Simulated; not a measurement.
# Si2GeN: from a guess to a relaxed structure, part 2 of 2

Where does this trial cell of Si2GeN go when cell and atoms are let free?

DFT PBE, scalar-relativistic, plane waves, PAW. Earlier steps stand in the parts before.

### 4 Relaxation on the finer mesh

The end of the coarse run is made exact in the group found at a tolerance of 0.06 Å and reduced to its primitive cell.

File input.yaml:

```yaml
crystal:
  lattice:
    - [-1.6886056489, 1.6886056489, 4.9051288785]
    - [1.6886056489, -1.6886056489, 4.9051288785]
    - [1.6886056489, 1.6886056489, -4.9051288785]
  atoms:
    - { symbol: Si, position: [0.25, 0.75, 0.5] }
    - { symbol: Si, position: [0.75, 0.25, 0.5] }
    - { symbol: Ge, position: [0.0, 0.0, 0.0] }
    - { symbol: "N", position: [0.5, 0.5, 0.0] }
basis:
  ecutwfc: 420
kpoints:
  mp_grid: { grid: [20, 20, 20] }
hamiltonian:
  xc: pbe
scf:
  occupations: { method: gaussian, width: 0.1 }
output:
  forces: true
  stress: true
  eigenvalues: true
  write_density: true
  write_potential: true
  elf: true
  volumetric_format: npy
relax:
  adjacent_minimum: "off"
  f_tol: 0.01
  max_steps: 80
  cell: { stress_tol: 0.05 }
```

Run with:

```bash
dft run input.yaml --threads 1 --pin off --max-ram 2560MiB --backend cpu --events-out ev --progress --plain --runs-dir out
```

What it wrote:

```text
Warning: RAYON_NUM_THREADS=1 ignored (pool sized by the plan → 1); use --threads N
Engine: dft, x86_64-unknown-linux-gnu
Pseudopotentials: kind: paw
Pseudopotential: Si, paw, valence charge 4, recommended cutoff 420 eV (normal), Si.paw
Pseudopotential: Ge, paw, valence charge 14, recommended cutoff 420 eV (normal), Ge.paw
Pseudopotential: N, paw, valence charge 5, recommended cutoff 420 eV (normal), N.paw
Functional definition: PBE
  parameter kappa = 0.804
  parameter beta = 0.06672455060314922
  exchange = pbe_x(kappa = kappa, mu = beta*pi^2/3)
  correlation = pbe_c(beta = beta)
Crystal: 4 atoms, lattice volume = 55.946 Å³
Basis set: ecut = 420 eV, 1085 PW (Γ), exchange–correlation on 80×80×80 points (8 copies of the dense FFT grid, shifted against one another)
Bands: 18, of which v1, the nominal top of the filled ones, is band 14 counted from 1 (13 counted from 0)
Symmetry: 16 space group operations
Space group: I4/mmm (ITA 139), of the structure as read, at distance tolerance 3.8e-5 Å
k-points: 641 of 8000
Non-local potential: Si, projectors of the file, l = 0: 2, l = 1: 2, l = 2: 2
Non-local potential: Ge, projectors of the file, l = 0: 2, l = 1: 2, l = 2: 3, l = 3: 1
Non-local potential: N, projectors of the file, l = 0: 2, l = 1: 2, l = 2: 1
PAW form: soft (Blöchl's): semilocal exchange-correlation on the pseudo side does not see the compensation charge
PAW one-centre angular grid: Si, 110 points (default); XC on 64 Gauss nodes
PAW one-centre angular grid: Ge, 590 points (default); XC on 64 Gauss nodes
PAW one-centre angular grid: N, 110 points (default); XC on 64 Gauss nodes
Initial density: superposition of atomic densities (neutral atoms: chi_scale 0, normalization atom), corrected by the library's trained network
Initial wavefunctions: pseudopotential atomic-orbital guess
Functional: x = pbe(κ = 0.804, μ = 0.2195149727645171), c = pbe(β = 0.06672455060314922)
SCF iter   1: F=—  HF=-5946.414096 eV  |F-HF|=—  |Δ(HF+E_count)|=         —  Δρ=1.24e-2  dr2=6.90e-2  ethr=1.77e-3  ⟨swp⟩=5.3  Hψ=59578  notcnv=0
preconditioner: auto → Kerker (q_TF=auto, 2.416 Å⁻¹)  [metal: Δε(μ)=0.003 eV  Ē_g=15.526 eV  σ=0.100 eV  W_gap=0.02  n_scr=10 (ndim 8)  ℏωp=25.8 eV  f_vac=0.000  D(μ)=1.80/eV (n_scr^D=10)]
SCF iter   2: F=—  HF=-5946.404996 eV  |F-HF|=—  |Δ(HF+E_count)|=   9.10e-3  Δρ=6.28e-3  dr2=2.26e-2  ethr=2.55e-4  ⟨swp⟩=1.0  Hψ=16666  notcnv=0
SCF iter   3: F=—  HF=-5946.401255 eV  |F-HF|=—  |Δ(HF+E_count)|=   3.74e-3  Δρ=1.05e-3  dr2=4.18e-4  ethr=8.38e-5  ⟨swp⟩=2.2  Hψ=19638  notcnv=0  defer=1
SCF iter   4: F=—  HF=-5946.400923 eV  |F-HF|=—  |Δ(HF+E_count)|=   3.32e-4  Δρ=5.17e-4  dr2=1.35e-4  ethr=1.55e-6  ⟨swp⟩=2.0  Hψ=18665  notcnv=0  defer=1
SCF iter   5: F=—  HF=-5946.400905 eV  |F-HF|=—  |Δ(HF+E_count)|=   1.79e-5  Δρ=1.72e-4  dr2=2.94e-5  ethr=4.98e-7  ⟨swp⟩=2.0  Hψ=16537  notcnv=0  defer=1
SCF iter   6: F=—  HF=-5946.400889 eV  |F-HF|=—  |Δ(HF+E_count)|=   1.63e-5  Δρ=3.67e-5  dr2=1.50e-6  ethr=1.09e-7  ⟨swp⟩=2.1  Hψ=15210  notcnv=0  defer=1
SCF iter   7: F=-5946.400889 eV  HF=-5946.400889 eV  |F-HF|=1.53e-8  |Δ(HF+E_count)|=   3.48e-7  Δρ=6.13e-6  dr2=3.35e-8  ethr=3.70e-10  ⟨swp⟩=7.0  Hψ=75550  notcnv=0
the search or the solves at the SCF's close seem to have found levels that the self-consistency loop had missed (the run counts 2). By its estimate they hold under 1e-12 electrons; where the run keeps them, the occupations were computed again with them
SCF 1 converged in 7 iterations: F = -5946.400889 eV  dr2 = 3.35e-8
relax step   1: F+E_penalty+E_count = -5946.40088862 eV  Δ(F+E_penalty+E_count) = +0.000e0 eV  max|allowed force component| = 6.939e-18 eV/Å  Δτ_max = 0.0000 Å  P = +0.683 GPa  Ω = 55.946 Å³  (7 SCF iters, dr2 threshold 1.00e-7 eV, accepted)
Crystal: 4 atoms, lattice volume = 56.620 Å³
Basis set: ecut = 420 eV, 1109 PW (Γ), exchange–correlation on 80×80×80 points (8 copies of the dense FFT grid, shifted against one another)
Initial density: handed on by an earlier stage of this run
Initial wavefunctions: those handed on with the density
iter 1 solved again at ethr=2.73e-6 eV; its pass at ethr=3.10e-3 eV (dr2=7.37e-4 eV) is discarded
SCF iter   1: F=—  HF=-5946.402664 eV  |F-HF|=—  |Δ(HF+E_count)|=         —  Δρ=7.19e-4  dr2=7.97e-4  ethr=2.73e-6  ⟨swp⟩=1.7  Hψ=67458  notcnv=0
preconditioner: auto → Kerker (q_TF=auto, 2.412 Å⁻¹)  [metal: Δε(μ)=0.001 eV  Ē_g=15.482 eV  σ=0.100 eV  W_gap=0.01  n_scr=10 (ndim 8)  ℏωp=25.6 eV  f_vac=0.000  D(μ)=1.89/eV (n_scr^D=10)]
SCF iter   2: F=—  HF=-5946.402588 eV  |F-HF|=—  |Δ(HF+E_count)|=   7.63e-5  Δρ=4.44e-4  dr2=3.30e-4  ethr=2.73e-6  ⟨swp⟩=1.0  Hψ=11538  notcnv=0
SCF iter   3: F=—  HF=-5946.402510 eV  |F-HF|=—  |Δ(HF+E_count)|=   7.73e-5  Δρ=6.86e-5  dr2=3.84e-6  ethr=1.22e-6  ⟨swp⟩=1.7  Hψ=14007  notcnv=0
SCF iter   4: F=—  HF=-5946.402510 eV  |F-HF|=—  |Δ(HF+E_count)|=   3.32e-7  Δρ=4.19e-5  dr2=7.07e-7  ethr=1.42e-8  ⟨swp⟩=2.0  Hψ=20106  notcnv=0
iter 5 did not close the SCF: its close was put off for the readings that it lacked (scf_convergence_deferred on its scf_iter line)
SCF iter   5: F=-5946.402509 eV  HF=-5946.402509 eV  |F-HF|=2.20e-8  |Δ(HF+E_count)|=   7.68e-7  Δρ=1.44e-5  dr2=6.99e-8  ethr=2.62e-9  ⟨swp⟩=2.0  Hψ=19693  notcnv=0
SCF iter   6: F=-5946.402509 eV  HF=-5946.402509 eV  |F-HF|=9.80e-10  |Δ(HF+E_count)|=   2.87e-8  Δρ=2.17e-6  dr2=1.82e-9  ethr=2.59e-10  ⟨swp⟩=5.0  Hψ=65491  notcnv=0
SCF 2 converged in 6 iterations: F = -5946.402509 eV  dr2 = 1.82e-9
relax step   2: F+E_penalty+E_count = -5946.40250928 eV  Δ(F+E_penalty+E_count) = -1.621e-3 eV  max|allowed force component| = 2.949e-17 eV/Å  Δτ_max = 0.0000 Å  P = -0.288 GPa  Ω = 56.620 Å³  energy of the carried Pulay correction = -7.944e-4 eV  (6 SCF iters, dr2 threshold 4.00e-7 eV, accepted)
Crystal: 4 atoms, lattice volume = 56.791 Å³
iter 1 solved again at ethr=1.94e-7 eV; its pass at ethr=3.10e-3 eV (dr2=5.23e-5 eV) is discarded
SCF iter   1: F=—  HF=-5946.402986 eV  |F-HF|=—  |Δ(HF+E_count)|=         —  Δρ=2.66e-4  dr2=5.10e-5  ethr=1.94e-7  ⟨swp⟩=2.1  Hψ=66512  notcnv=0
preconditioner: auto → Kerker (q_TF=auto, 2.410 Å⁻¹)  [metal: Δε(μ)=0.002 eV  Ē_g=15.468 eV  σ=0.100 eV  W_gap=0.01  n_scr=10 (ndim 8)  ℏωp=25.6 eV  f_vac=0.000  D(μ)=1.90/eV (n_scr^D=10)]
SCF iter   2: F=—  HF=-5946.402964 eV  |F-HF|=—  |Δ(HF+E_count)|=   2.17e-5  Δρ=1.61e-4  dr2=2.00e-5  ethr=1.89e-7  ⟨swp⟩=1.0  Hψ=11538  notcnv=0
SCF iter   3: F=—  HF=-5946.402960 eV  |F-HF|=—  |Δ(HF+E_count)|=   4.18e-6  Δρ=3.30e-5  dr2=6.40e-7  ethr=7.41e-8  ⟨swp⟩=2.6  Hψ=20487  notcnv=0
iter 4 did not close the SCF: its close was put off for the readings that it lacked (scf_convergence_deferred on its scf_iter line)
SCF iter   4: F=-5946.402960 eV  HF=-5946.402960 eV  |F-HF|=3.57e-8  |Δ(HF+E_count)|=   3.33e-7  Δρ=1.40e-5  dr2=8.50e-8  ethr=2.37e-9  ⟨swp⟩=2.0  Hψ=19198  notcnv=0
iter 5 did not close the SCF: its close was put off for the readings that it lacked (scf_convergence_deferred on its scf_iter line)
SCF iter   5: F=-5946.402960 eV  HF=-5946.402960 eV  |F-HF|=7.64e-11  |Δ(HF+E_count)|=   1.02e-8  Δρ=2.81e-6  dr2=3.28e-9  ethr=3.15e-10  ⟨swp⟩=2.3  Hψ=20238  notcnv=0
SCF iter   6: F=-5946.402960 eV  HF=-5946.402960 eV  |F-HF|=1.73e-11  |Δ(HF+E_count)|=  6.00e-10  Δρ=4.61e-7  dr2=1.31e-10  ethr=1.22e-11  ⟨swp⟩=4.0  Hψ=58738  notcnv=0
SCF 3 converged in 6 iterations: F = -5946.402960 eV  dr2 = 1.31e-10
relax step   3: F+E_penalty+E_count = -5946.40295960 eV  Δ(F+E_penalty+E_count) = -4.503e-4 eV  max|allowed force component| = 8.674e-18 eV/Å  Δτ_max = 0.0000 Å  P = -0.419 GPa  Ω = 56.791 Å³  energy of the carried Pulay correction = -1.004e-3 eV  (6 SCF iters, dr2 threshold 4.00e-7 eV, accepted)
[... 12 lines left out ...]
relax step   4: F+E_penalty+E_count = -5946.40422785 eV  Δ(F+E_penalty+E_count) = -1.268e-3 eV  max|allowed force component| = 1.913e-29 eV/Å  Δτ_max = 0.0000 Å  P = -0.245 GPa  Ω = 57.134 Å³  energy of the carried Pulay correction = -1.459e-3 eV  (6 SCF iters, dr2 threshold 4.00e-7 eV, accepted)
[... 12 lines left out ...]
relax step   5: F+E_penalty+E_count = -5946.40449101 eV  Δ(F+E_penalty+E_count) = -2.632e-4 eV  max|allowed force component| = 8.674e-18 eV/Å  Δτ_max = 0.0000 Å  P = -0.012 GPa  Ω = 56.993 Å³  energy of the carried Pulay correction = -1.299e-3 eV  (6 SCF iters, dr2 threshold 1.95e-7 eV, accepted)
[... 10 lines left out ...]
relax step   6: F+E_penalty+E_count = -5946.40631334 eV  Δ(F+E_penalty+E_count) = -1.822e-3 eV  max|allowed force component| = 6.939e-18 eV/Å  Δτ_max = 0.0000 Å  P = +0.033 GPa  Ω = 56.993 Å³  stress off target by 1.04e-1 GPa  SCF on the basis re-selected at this cell (its energy is not comparable with the rows above)  (6 SCF iters)
[... 12 lines left out ...]
relax step   7: F+E_penalty+E_count = -5946.40625445 eV  Δ(F+E_penalty+E_count) = +5.889e-5 eV  max|allowed force component| = 1.735e-17 eV/Å  Δτ_max = 0.0000 Å  P = -0.003 GPa  Ω = 57.086 Å³  energy of the carried Pulay correction = -1.188e-4 eV  (6 SCF iters, dr2 threshold 2.70e-8 eV, accepted)
iter 1 solved again at ethr=5.02e-7 eV; its pass at ethr=3.10e-3 eV (dr2=1.36e-4 eV) is discarded
SCF iter   1: F=—  HF=-5946.406400 eV  |F-HF|=—  |Δ(HF+E_count)|=         —  Δρ=9.92e-6  dr2=1.08e-8  ethr=5.02e-7  ⟨swp⟩=2.2  Hψ=85710  notcnv=0
eigensolver tolerance schedule: the retry pair's looser diagonalisation over-reported the residual by 12556.38 of it (diagonalisation noise at an unbounded share of the residual, at the tolerance the schedule requests for it); recorded, not acted on — ethr = c·dr2/N_el stays at c = 1.0e-1
preconditioner: auto → Kerker (q_TF=auto, 2.408 Å⁻¹)  [metal: Δε(μ)=0.002 eV  Ē_g=15.481 eV  σ=0.100 eV  W_gap=0.01  n_scr=10 (ndim 8)  ℏωp=25.5 eV  f_vac=0.000  D(μ)=1.95/eV (n_scr^D=12)]
SCF iter   2: F=—  HF=-5946.406381 eV  |F-HF|=—  |Δ(HF+E_count)|=   1.97e-5  Δρ=4.98e-6  dr2=1.51e-9  ethr=4.00e-11  ⟨swp⟩=3.1  Hψ=23552  notcnv=0
SCF iter   3: F=—  HF=-5946.406381 eV  |F-HF|=—  |Δ(HF+E_count)|=   1.01e-8  Δρ=1.66e-6  dr2=2.14e-10  ethr=5.58e-12  ⟨swp⟩=2.0  Hψ=18459  notcnv=0
iter 4 did not close the SCF: its close was put off for the readings that it lacked (scf_convergence_deferred on its scf_iter line)
SCF iter   4: F=-5946.406381 eV  HF=-5946.406381 eV  |F-HF|=1.18e-11  |Δ(HF+E_count)|=   1.32e-9  Δρ=2.15e-7  dr2=1.66e-11  ethr=1.00e-12  ⟨swp⟩=2.0  Hψ=20116  notcnv=0
iter 5 did not close the SCF: its close was put off for the readings that it lacked (scf_convergence_deferred on its scf_iter line)
SCF iter   5: F=-5946.406381 eV  HF=-5946.406381 eV  |F-HF|=1.82e-12  |Δ(HF+E_count)|=  2.73e-12  Δρ=6.89e-8  dr2=3.90e-12  ethr=1.00e-12  ⟨swp⟩=1.0  Hψ=11538  notcnv=0
iter 6 did not close the SCF: its close was put off for the readings that it lacked (scf_convergence_deferred on its scf_iter line)
SCF iter   6: F=-5946.406381 eV  HF=-5946.406381 eV  |F-HF|=0.00e0  |Δ(HF+E_count)|=    0.00e0  Δρ=1.98e-8  dr2=2.09e-13  ethr=1.00e-12  ⟨swp⟩=1.0  Hψ=11538  notcnv=0
iter 7 did not close the SCF: its close was put off for the readings that it lacked (scf_convergence_deferred on its scf_iter line)
SCF iter   7: F=-5946.406381 eV  HF=-5946.406381 eV  |F-HF|=1.82e-12  |Δ(HF+E_count)|=  9.09e-13  Δρ=8.39e-9  dr2=2.44e-14  ethr=1.00e-12  ⟨swp⟩=1.0  Hψ=11538  notcnv=0
SCF iter   8: F=-5946.406381 eV  HF=-5946.406381 eV  |F-HF|=9.09e-13  |Δ(HF+E_count)|=    0.00e0  Δρ=1.04e-9  dr2=6.69e-16  ethr=1.00e-12  ⟨swp⟩=2.8  Hψ=35806  notcnv=0
SCF 8 converged in 8 iterations: F = -5946.406381 eV  dr2 = 6.69e-16
relax step   8: F+E_penalty+E_count = -5946.40638073 eV  Δ(F+E_penalty+E_count) = -1.263e-4 eV  max|allowed force component| = 2.255e-17 eV/Å  Δτ_max = 0.0000 Å  P = -0.002 GPa  Ω = 57.086 Å³  stress off target by 1.30e-2 GPa  SCF on the basis re-selected at this cell (its energy is not comparable with the rows above)  (8 SCF iters)
basis re-selected at this cell: Δ(F+E_penalty+E_count) = -1.263e-4 eV, ΔP = +0.001 GPa vs the last step (what re-selecting the basis moved, of the pressure what is left beyond the Pulay correction that the steps carried, after the strain that the cell walked since its last selection, with what the two solves' SCF thresholds leave and, on support functions, any second-order correction that the steps lacked; it is no measure of the basis error at this ecutwfc). This SCF's stress stands 1.30e-2 GPa from its target on what of the cell is left free (relax.cell.stress_tol is 5.00e-2 GPa) and its largest allowed force component is 2.26e-17 eV/Å (relax.f_tol is 1.00e-2 eV/Å): within both
SCF converged after 8 iterations
Free energy (F): -5946.406381 eV
Harris-Foulkes:  -5946.406381 eV  (|F-HF|=9.09e-13)
Internal energy: -5946.396653 eV  (E = F + TS)
E sigma→0 (E₀):  -5946.401517 eV
Entropy (-TS):   -0.009728 eV (-2.432 meV/atom)
Fermi energy:    9.801542 eV
--- Per-component energies (eV) ---
  E_band       = -83.855683
  E_kinetic    = 314.232758
  E_local      = -2792.340180  (includes V_loc(G=0)·N_el)
  E_nonlocal   = 514.242867
  E_hartree    = 1220.749454
  E_xc         = -245.156793
  E_vxc        = -233.116127  (∫ρ·V_xc dr)
  E_paw        = -3167.201314  (= ΣΔE_a)
  E_vpaw       = -328.374223  (= ΣTr[D̂ρ^β])
  E_aug_tail   = 0.000313  (compensation charges beyond the density's cutoff)
  E_ewald      = -1790.923758
  E_smearing   = -0.009728  (= −TS)
  E_closure    = 0.000000  (closes the sum)
  Σ components = -5946.406381   (vs F -5946.406381, Δ=0.00e0)
--- Forces (eV/Å), atoms counted from 1 ---
  atom   1  Si     0.00000000     0.00000000     0.00000000
  atom   2  Si     0.00000000     0.00000000     0.00000000
  atom   3  Ge    -0.00000000     0.00000000     0.00000000
  atom   4  N      0.00000000    -0.00000000    -0.00000000
  max |Σ_I F_I| component: 7.63e-17 eV/Å
--- Stress (GPa, compression-positive) ---
       -0.009144      -0.000000       0.000000
       -0.000000      -0.009144       0.000000
        0.000000      -0.000000       0.013014
  P = ⅓ Tr σ = -0.0018 GPa (-0.018 kbar)
--- Band table (eV; the first three rows and the last of 641) ---
  k-point 0: bands = ["-15.0193", "-15.0059", "-14.9938", "-14.9938", "-14.9663", "-5.5166", "-1.7879", "3.1463", "4.7955", "7.0109", "7.0109", "8.2311", "8.2311", "9.7445", "10.7551", "12.8617", "13.6102", "15.9904"]
  k-point 1: bands = ["-15.0186", "-15.0048", "-14.9941", "-14.9941", "-14.9670", "-5.4679", "-1.7437", "3.2078", "4.5018", "6.8958", "7.4019", "7.7935", "7.8206", "10.0737", "11.2589", "13.0680", "13.5304", "15.5273"]
  k-point 2: bands = ["-15.0167", "-15.0016", "-14.9949", "-14.9948", "-14.9693", "-5.3236", "-1.6133", "3.3920", "3.9460", "6.5835", "7.0107", "7.0326", "8.2396", "10.4955", "12.3233", "13.3563", "13.7142", "14.3721"]
  k-point 640: bands = ["-15.0188", "-15.0059", "-14.9937", "-14.9937", "-14.9663", "-5.0946", "-2.9307", "3.4472", "6.5471", "6.5471", "7.4844", "9.0196", "9.0196", "9.1168", "10.3926", "12.2913", "12.6111", "15.0982"]
--- Relaxed structure (6 steps of the walk, 6 accepted, 2 SCFs on fresh bases) ---
  F+E_penalty+E_count = -5946.40638073 eV   max|allowed force component| = 2.255e-17 eV/Å   (the final SCF, on the basis selected at the relaxed cell)
  cell:  # Å, volume = 57.0864 Å³
    - [-1.677590479790705, 1.677590479790705, 5.0710875419459045]
    - [1.677590479790705, -1.677590479790705, 5.0710875419459045]
    - [1.677590479790705, 1.677590479790705, -5.0710875419459045]
  atoms:
    - { symbol: Si, position: [0.25, 0.7499999999999999, 0.5] }
    - { symbol: Si, position: [0.7499999999999999, 0.25, 0.5] }
    - { symbol: Ge, position: [-2.4552025059727375e-34, 1.119568989563726e-33, 9.231282329026082e-34] }
    - { symbol: N, position: [0.49999999999999994, 0.49999999999999994, 2.2296830685384623e-33] }
```

It took 17 min on 1 thread of Intel Xeon at 2.50GHz (Skylake/Cascade Lake), shared host; peak memory 0.88 GiB.

Relaxation path:

| step | energy from step 1 (eV/cell) | largest force component (eV/Å) | pressure (GPa) | volume (Å³) |
| --- | --- | --- | --- | --- |
| 1 | 0.0000 | 0.0000 | 0.68 | 55.95 |
| 2 | -0.0016 | 0.0000 | -0.29 | 56.62 |
| 3 | -0.0021 | 0.0000 | -0.42 | 56.79 |
| 4 | -0.0033 | 0.0000 | -0.24 | 57.13 |
| 5 | -0.0036 | 0.0000 | -0.01 | 56.99 |
| 6 | -0.0054 | 0.0000 | 0.03 | 56.99 |
| 7 | -0.0054 | 0.0000 | 0.00 | 57.09 |
| 8 | -0.0055 | 0.0000 | 0.00 | 57.09 |

Step 1 is the start. Steps 6, 8 each repeat the geometry before them on a plane-wave basis chosen anew, so the energy can jump there without any move.

Lengths and angles in the start's conventional setting:

|  | before | after | change |
| --- | --- | --- | --- |
| a (Å) | 3.377 | 3.355 | -0.7 % |
| b (Å) | 3.377 | 3.355 | -0.7 % |
| c (Å) | 9.810 | 10.142 | +3.4 % |
| volume (Å³/atom) | 13.99 | 14.27 | +2.0 % |
| shortest distance (Å) | 2.388 | 2.372 | -0.7 % |
| space group (0.01 Å) | I4/mmm | I4/mmm | same |

The run keeps the 16 symmetry operations of the start, so it could not have lowered the symmetry.

Axes a, b and c in the maps are those of this run's conventional cell (a, b, c = 3.355, 3.355, 10.142 Å).

Density in a lattice plane of the grid's cell (edges 3.36 and 10.14 Å, at 0.000 of the third edge), which holds Si and Ge and N.

Ten even steps from '0' (0.05 e/Å³) to '9' (56.47 e/Å³):
```
00000000
00000000
00000000
00000000
00000000
00000000
00000000
00000000
00000000
00000000
00000000
00000000
00000000
00000000
00000000
00000000
00000000
00000000
00000000
91000001
```
Columns run along the first of these edges and rows up along the second, over one cell in 8 and 20 even steps from the bottom left corner. Atoms in the plane (fractional): Si at (0.50, 0.25), Si at (0.50, 0.75), Ge at (0.00, 0.00), N at (0.00, 0.50).

ELF in the same plane.

Ten even steps from ' ' (0.07) to '@' (0.80):
```
..--==..  ..==--
====--......--==
::::==**++**==::
..--##++--++##--
..==%%--##--%%==
  --##++--++##--
    --++++++--  
++==..  ..  ..==
%%@@**..  ..**@@
  %%@@..  ..@@%%
%%@@**..  ..**@@
++==..  ..  ..==
    --++++++--  
  --##++--++##--
..==%%--##--%%==
..--##++--++##--
::::==**++**==::
====--......--==
..--==..  ..==--
--  ==..  ..==  
```
Columns run along the first of these edges and rows up along the second, over one cell in 8 and 20 even steps from the bottom left corner. Atoms in the plane (fractional): Si at (0.50, 0.25), Si at (0.50, 0.75), Ge at (0.00, 0.00), N at (0.00, 0.50).

Both are smooth fields of the valence electrons: close to the nuclei they are not physical.

The highest ELF values outside the cores: 0.88 on the Si–Si line, 1.2 Å from Si; 0.83 in the shell around N, 0.6 Å from N.

### 5 A further run, with the input changed

File input.yaml:

```yaml
crystal:
  lattice:
    - [-1.6775904798, 1.6775904798, 5.0710875419]
    - [1.6775904798, -1.6775904798, 5.0710875419]
    - [1.6775904798, 1.6775904798, -5.0710875419]
  atoms:
    - { symbol: Si, position: [0.25, 0.75, 0.5] }
    - { symbol: Si, position: [0.75, 0.25, 0.5] }
    - { symbol: Ge, position: [0.0, 0.0, 0.0] }
    - { symbol: "N", position: [0.5, 0.5, 0.0] }
basis:
  ecutwfc: 420
kpoints:
  mp_grid: { grid: [20, 20, 20], kspacing: 0.3 }
hamiltonian:
  xc: pbe
scf:
  occupations: { method: gaussian, width: 0.1 }
  max_iter: 100
output:
  forces: true
  eigenvalues: true
  stress: true
```

Run with:

```bash
dft run input.yaml --threads 1 --pin off --max-ram 2560MiB --backend cpu --events-out ev --progress --plain --runs-dir out
```

What it wrote:

```text
Error: invalid value for `kpoints.mp_grid.kspacing`: mutually exclusive with `grid` — set one or the other
```

It took 0.31 s on 1 thread of Intel Xeon at 2.50GHz (Skylake/Cascade Lake), shared host; peak memory 0.083 GiB.

### 6 What went wrong

Nothing was computed: the input was turned down at the start. Its message: «invalid value for `kpoints.mp_grid.kspacing`: mutually exclusive with `grid` — set one or the other»

In the input, kpoints.mp_grid.kspacing is 0.3. No mesh follows from the k-point block as it stands.

Remedy: delete kpoints.mp_grid.kspacing.

### 7 Outcome

What follows sums up all 2 parts. Changes of volume or cell count from the first structure of part 1.

| quantity | value |
| --- | --- |
| symmetry at the end (tolerance 0.05 Å) | space group I4/mmm (No. 139) |
| conventional cell | a = 3.355 Å, b = 3.355 Å, c = 10.142 Å, α = 90.00°, β = 90.00°, γ = 90.00° |
| volume | 14.27 Å³/atom |
| energy over the elements (uncorrected; H, N, O, F and Cl as molecules) | +1.05 eV/atom |
| gap on the mesh | none (metal) |

What this shows: The space group I4/mmm (No. 139) is kept, and the volume per atom grows by 9.3 % from the first guess. The formation energy is positive, so the separate elements lie lower. No finished test with a distortion of lower symmetry is shown, so the end may be a saddle point. Spin polarisation is off in the runs that give these values; a magnetic solution could lie lower.
